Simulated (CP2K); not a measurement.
**GFN1-xTB run of SnSiH5O (SMILES [SiH3][O][SnH2])**

What is the energy change on altering one bond length of SnSiH5O at GFN1-xTB? 

Program for the calculation: CP2K 2026.2.

### Step 1. Starting point

The species is SnSiH5O (8 atoms), meant as a doublet with charge 0. SMILES: `[SiH3][O][SnH2]`. The shape is that of a PBE0-D4/def2-TZVP optimisation. This is one conformer, not always the lowest.

Bond lengths: Si1–O2 1.631 Å, O2–Sn3 1.970 Å, Si1–H4 1.493 Å, Si1–H5 1.487 Å, Si1–H6 1.489 Å, Sn3–H7 1.723 Å, Sn3–H8 1.730 Å. Angles: Si1–O2–Sn3 136.4°, O2–Si1–H4 111.2°, O2–Si1–H5 109.2°, O2–Si1–H6 111.0°, O2–Sn3–H7 102.4°, O2–Sn3–H8 105.0°, H4–Si1–H5 108.7°, H4–Si1–H6 107.9°, H5–Si1–H6 108.8°, H7–Sn3–H8 112.5°.

### Step 2. The energy at GFN1-xTB

File molecule.xyz:

```xyz
8

Si    -0.737900     1.075100    -0.480800
O      0.586900     0.306200     0.078800
Sn     0.956500    -1.332100     1.108000
H     -1.877900     0.127700    -0.658800
H     -0.424600     1.696400    -1.794600
H     -1.173500     2.142300     0.461900
H      2.665400    -1.489100     0.950500
H      0.097400    -2.583700     0.279200
```

File run.inp:

```
&GLOBAL
  PROJECT run
  RUN_TYPE ENERGY
  PRINT_LEVEL MEDIUM
&END GLOBAL
&FORCE_EVAL
  METHOD QS
  &DFT
    MULTIPLICITY 2
    UKS T
    &QS
      METHOD XTB
      EPS_DEFAULT 1.0E-10
      &XTB
        GFN_TYPE TBLITE
        &TBLITE
          METHOD GFN1
        &END TBLITE
        CHECK_ATOMIC_CHARGES F
      &END XTB
    &END QS
    # isolated system
    &POISSON
      PERIODIC NONE
      POISSON_SOLVER ANALYTIC
    &END POISSON
    &SCF
      SCF_GUESS ATOMIC
      EPS_SCF 1.0E-07
      MAX_SCF 150
      ADDED_MOS 4
      &DIAGONALIZATION
        ALGORITHM STANDARD
      &END DIAGONALIZATION
      &MIXING
        METHOD DIRECT_P_MIXING
        ALPHA 0.4
      &END MIXING
      &SMEAR ON
        METHOD FERMI_DIRAC
        ELECTRONIC_TEMPERATURE [K] 300
        FIXED_MAGNETIC_MOMENT 1.0
      &END SMEAR
    &END SCF
    # extra output
    &PRINT
      &MOMENTS
        PERIODIC F
        REFERENCE COM
        MAX_MOMENT 1
      &END MOMENTS
      &MO ON
        ENERGIES T
        OCCUPATION_NUMBERS T
        NDIGITS 6
        &EACH
          QS_SCF 0
        &END EACH
        ADD_LAST NUMERIC
      &END MO
      &HIRSHFELD OFF
      &END HIRSHFELD
    &END PRINT
  &END DFT
  &SUBSYS
    &CELL
      ABC 20.5 20.7 18.9
      PERIODIC NONE
    &END CELL
    &TOPOLOGY
      COORD_FILE_NAME molecule.xyz
      COORD_FILE_FORMAT XYZ
      &CENTER_COORDINATES
      &END CENTER_COORDINATES
    &END TOPOLOGY
  &END SUBSYS
&END FORCE_EVAL
```

Command:

```sh
$ OMP_NUM_THREADS=1 cp2k.psmp -i run.inp > run.out 2>&1
```

Output, shortened:

```text
CP2K| version string:                                       CP2K version 2026.2
[...]
 GLOBAL| Method name                                                        CP2K
[...]
 GLOBAL| Run type                                                         ENERGY
[...]
                             - Atoms:                                          8
[...]
                             - Spherical basis functions:                     32
[...]
 Number of electrons:                                                         10
[...]
  *** SCF run converged in    17 steps ***
[...]
  Fermi energy:                                                -0.32227447915005
[...]
 TB_DIPOLE| Moment [Debye]          0.79782281      -2.85112113       1.61943349
 TB_DIPOLE| Derivative [a.u.]       0.00000000       0.00000000       0.00000000
[...]
 ENERGY| Total FORCE_EVAL ( QS ) energy [hartree]            -11.783635084046461
[...]
```

It took 0.24 s on 1 thread of Arm Neoverse V2, shared host.

### Step 3. The distorted shape, same level

File molecule.xyz:

```xyz
8

Si    -0.480150     1.450608    -0.232141
O      0.844650     0.681708     0.327459
Sn     1.214250    -0.956592     1.356659
H     -1.620150     0.503208    -0.410141
H     -0.166850     2.071908    -1.545941
H     -0.915750     2.517808     0.710559
H      2.923150    -1.113592     1.199159
H      0.097400    -2.583700     0.279200
```

File gas.inp:

```
&GLOBAL
    PROJECT_NAME gas
    RUN_TYPE ENERGY
    PRINT_LEVEL MEDIUM
&END GLOBAL
&FORCE_EVAL
    METHOD Quickstep
    &DFT
        MULTIPLICITY 2
        UKS T
        &QS
            METHOD XTB
            EPS_DEFAULT 1.0E-10
            &XTB
                GFN_TYPE TBLITE
                &TBLITE
                    METHOD GFN1
                &END TBLITE
                CHECK_ATOMIC_CHARGES F
            &END XTB
        &END QS
        # isolated system
        &POISSON
            PERIODIC NONE
            POISSON_SOLVER ANALYTIC
        &END POISSON
        &SCF
            SCF_GUESS ATOMIC
            EPS_SCF 1.0E-07
            MAX_SCF 150
            ADDED_MOS 4
            &DIAGONALIZATION
                ALGORITHM STANDARD
            &END DIAGONALIZATION
            &MIXING
                METHOD DIRECT_P_MIXING
                ALPHA 0.4
            &END MIXING
            &SMEAR ON
                METHOD FERMI_DIRAC
                ELECTRONIC_TEMPERATURE [K] 300
                FIXED_MAGNETIC_MOMENT 1.0
            &END SMEAR
        &END SCF
        &PRINT
            &MOMENTS
                PERIODIC F
                REFERENCE COM
                MAX_MOMENT 1
            &END MOMENTS
            &MO ON
                ENERGIES T
                OCCUPATION_NUMBERS T
                NDIGITS 6
                &EACH
                    QS_SCF 0
                &END EACH
                ADD_LAST NUMERIC
            &END MO
            &HIRSHFELD OFF
            &END HIRSHFELD
        &END PRINT
    &END DFT
    # structure
    &SUBSYS
        &CELL
            ABC 20.5 21.1 18.9
            PERIODIC NONE
        &END CELL
        &TOPOLOGY
            COORD_FILE_NAME molecule.xyz
            COORD_FILE_FORMAT XYZ
            &CENTER_COORDINATES
            &END CENTER_COORDINATES
        &END TOPOLOGY
    &END SUBSYS
&END FORCE_EVAL
```

Command:

```sh
$ OMP_NUM_THREADS=1 cp2k.psmp -i gas.inp > gas.out 2>&1
```

Output, shortened:

```text
CP2K| version string:                                       CP2K version 2026.2
[...]
 GLOBAL| Method name                                                        CP2K
[...]
 GLOBAL| Run type                                                         ENERGY
[...]
                             - Atoms:                                          8
[...]
                             - Spherical basis functions:                     32
[...]
 Number of electrons:                                                         10
[...]
  *** SCF run converged in    18 steps ***
[...]
  Fermi energy:                                                -0.33302968424310
[...]
 TB_DIPOLE| Moment [Debye]          0.68772734      -2.52891156       1.92869644
 TB_DIPOLE| Derivative [a.u.]       0.00000000       0.00000000       0.00000000
[...]
 ENERGY| Total FORCE_EVAL ( QS ) energy [hartree]            -11.764047683099282
[...]
```

Run time: 0.26 s. Hardware: 1 thread of Arm Neoverse V2, shared host.

### Step 4. Outcome

At GFN1-xTB:

| quantity | value |
| --- | --- |
| first shape: total energy | -11.78364 Eh |
| first shape: dipole moment (from atomic charges alone) | 3.37 D |
| first shape: HOMO energy (highest over α and β) | -10.73 eV |
| first shape: LUMO energy (lowest over α and β) | -10.24 eV |
| first shape: dispersion energy | -5.91 kJ/mol |
| distorted shape: total energy | -11.76405 Eh |
| distorted shape: dipole moment (from atomic charges alone) | 3.25 D |
| distorted shape: HOMO energy (highest over α and β) | -11.24 eV |
| distorted shape: LUMO energy (lowest over α and β) | -10.41 eV |
| distorted shape: dispersion energy | -6.40 kJ/mol |
| energy change with the Sn3–H8 bond stretched from 1.730 to 2.249 Å | 0.533 eV |

What this shows: With the Sn3–H8 bond stretched from 1.730 to 2.249 Å the energy rises by 0.53 eV (12.3 kcal/mol). The first shape isn't relaxed at this level, so the change isn't measured from a minimum. The dipole (first shape) comes from point charges on the atoms alone, without atomic dipoles, so it is partial. The dipole (distorted shape) comes from point charges on the atoms alone, without atomic dipoles, so it is partial.
